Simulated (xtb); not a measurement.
# GFN1-xTB run of SnH2Cl (SMILES [Cl][SnH2])

What is the energy change on altering one bond length of SnH2Cl at GFN1-xTB? 

The results are computed with xtb 6.7.1.

7 further runs of the same task are left out: 7 set aside as unsound or not needed.

### Step 1. The structure to begin with

SnH2Cl: 4 atoms, total charge 0, spin state doublet. SMILES: `[Cl][SnH2]`. The coordinates come from a PBE0-D4/def2-TZVP relaxation.

Bond lengths: Cl1–Sn2 2.343 Å, Sn2–H3 1.723 Å, Sn2–H4 1.723 Å. Angles: Cl1–Sn2–H3 105.0°, Cl1–Sn2–H4 105.0°, H3–Sn2–H4 111.9°.

### Step 2. Energy and gradient at GFN1-xTB

mol.coord reads:

```
$coord
     -3.557598402220      0.752866888051     -1.105489782906  cl
      0.718095927358     -0.339394811983     -0.750410244089  sn
      0.779512026408     -2.834589186939      1.340949658034  h
      2.164681275759      2.307355598168      0.476399956018  h
$end
```

The run is started by

```console
$ xtb mol.coord --gfn 1 --json -c 0 --uhf 1 --grad --parallel 1 > run.log 2> xtb.err
```

The program printed:

```text
* xtb version 6.7.1
[...]
          :  # basis functions                  24          :
[...]
          :  # electrons                        13          :
[...]
          :  Hamiltonian                  GFN1-xTB          :
[...]
          :  net charge                          0          :
          :  unpaired electrons                  1          :
[...]
   *** convergence criteria satisfied after 8 iterations ***
[...]
         ::                     SUMMARY                     ::
         :::::::::::::::::::::::::::::::::::::::::::::::::::::
         :: total energy              -7.796775326018 Eh    ::
         :: gradient norm              0.029657247708 Eh/a0 ::
         :: HOMO-LUMO gap              4.870416597056 eV    ::
         ::.................................................::
         :: SCC energy                -7.804861016733 Eh    ::
         :: -> electrostatic           0.002485556996 Eh    ::
         :: repulsion energy           0.009016860901 Eh    ::
         :: dispersion energy         -0.000931170186 Eh    ::
         :: halogen bond corr.         0.000000000000 Eh    ::
         :: add. restraining           0.000000000000 Eh    ::
         :: total charge              -0.000000000000 e     ::
         :::::::::::::::::::::::::::::::::::::::::::::::::::::
[...]
         7        1.0000           -0.3818681             -10.3912 (HOMO)
         8                         -0.2028836              -5.5207 (LUMO)
[...]
     #   Z sym  total        # sym  WBO       # sym  WBO       # sym  WBO
 ---------------------------------------------------------------------------
     1  17 cl   1.257 --     2 sn   1.070
     2  50 sn   2.585 --     1 cl   1.070     4 h    0.757     3 h    0.757
     3   1 h    0.976 --     2 sn   0.757     4 h    0.125
     4   1 h    0.976 --     2 sn   0.757     3 h    0.125
 ---------------------------------------------------------------------------
[...]
          | TOTAL ENERGY               -7.796775326018 Eh   |
          | GRADIENT NORM               0.029657247708 Eh/α |
          | HOMO-LUMO GAP               4.870416597056 eV   |
           -------------------------------------------------
[...]
```

Standard error:

```text
normal termination of xtb
```

Wall time 0.039 s (1 thread of Intel Xeon Platinum 8259CL at 2.50GHz (Skylake/Cascade Lake), shared host).

### Step 3. The distorted shape

struc.xyz reads:

```xyz
4

Cl    -1.898849     1.058564    -1.138320
Sn     0.363751     0.480564    -0.950420
H      0.412500    -1.500000     0.709600
H      1.129251     1.881164    -0.301220
```

The run is started by

```console
$ xtb struc.xyz --grad --gfn1 --json --chrg 0 -u 1 > xtb.out 2> xtb.err
```

The program printed:

```text
* xtb version 6.7.1
[...]
[WARNING] Please study the warnings concerning your input carefully
-1- prog_main_parseArguments: The use of '--gfn1' is discouraged, please use '--gfn 1' next time
########################################################################
[...]
          :  # basis functions                  24          :
[...]
          :  # electrons                        13          :
[...]
          :  Hamiltonian                  GFN1-xTB          :
[...]
          :  net charge                          0          :
          :  unpaired electrons                  1          :
[...]
   *** convergence criteria satisfied after 10 iterations ***
[...]
         ::                     SUMMARY                     ::
         :::::::::::::::::::::::::::::::::::::::::::::::::::::
         :: total energy              -7.747552062557 Eh    ::
         :: gradient norm              0.064182421898 Eh/a0 ::
         :: HOMO-LUMO gap              3.920887951932 eV    ::
         ::.................................................::
         :: SCC energy                -7.752571969070 Eh    ::
         :: -> electrostatic           0.004010009782 Eh    ::
         :: repulsion energy           0.006117727606 Eh    ::
         :: dispersion energy         -0.001097821093 Eh    ::
         :: halogen bond corr.         0.000000000000 Eh    ::
         :: add. restraining           0.000000000000 Eh    ::
         :: total charge              -0.000000000000 e     ::
         :::::::::::::::::::::::::::::::::::::::::::::::::::::
[...]
         7        1.0000           -0.3987310             -10.8500 (HOMO)
         8                         -0.2546410              -6.9291 (LUMO)
[...]
     #   Z sym  total        # sym  WBO       # sym  WBO       # sym  WBO
 ---------------------------------------------------------------------------
     1  17 Cl   1.280 --     2 Sn   1.124     3 H    0.104
     2  50 Sn   2.458 --     1 Cl   1.124     4 H    0.811     3 H    0.523
     3   1 H    0.752 --     2 Sn   0.523     4 H    0.125     1 Cl   0.104
     4   1 H    0.988 --     2 Sn   0.811     3 H    0.125
 ---------------------------------------------------------------------------
[...]
          | TOTAL ENERGY               -7.747552062557 Eh   |
          | GRADIENT NORM               0.064182421898 Eh/α |
          | HOMO-LUMO GAP               3.920887951932 eV   |
           -------------------------------------------------
[...]
```

Standard error:

```text
normal termination of xtb
```

Wall time 0.06 s (1 thread of Intel Xeon Platinum 8259CL at 2.50GHz (Skylake/Cascade Lake), shared host).

### Step 4. What came out

At GFN1-xTB:

| quantity | value |
| --- | --- |
| first shape: total energy | -7.79678 Eh |
| first shape: dipole moment | 3.19 D |
| first shape: HOMO energy (partly filled) | -10.39 eV |
| first shape: LUMO energy | -5.52 eV |
| first shape: dispersion energy | -2.44 kJ/mol |
| first shape: largest force on an atom | 1.244 eV/Å |
| distorted shape: total energy | -7.74755 Eh |
| distorted shape: dipole moment | 3.43 D |
| distorted shape: HOMO energy (partly filled) | -10.85 eV |
| distorted shape: LUMO energy | -6.93 eV |
| distorted shape: dispersion energy | -2.88 kJ/mol |
| distorted shape: largest force on an atom | 2.601 eV/Å |
| energy change with the Sn2–H3 bond stretched from 1.723 to 2.585 Å | 1.339 eV |

In words: With the Sn2–H3 bond stretched from 1.723 to 2.585 Å the energy rises by 1.34 eV (129 kJ/mol). The first shape isn't relaxed at this level, so the change isn't measured from a minimum. The largest force (first shape) is 1.24 eV/Å: the shape isn't a stationary point for this species at this level.
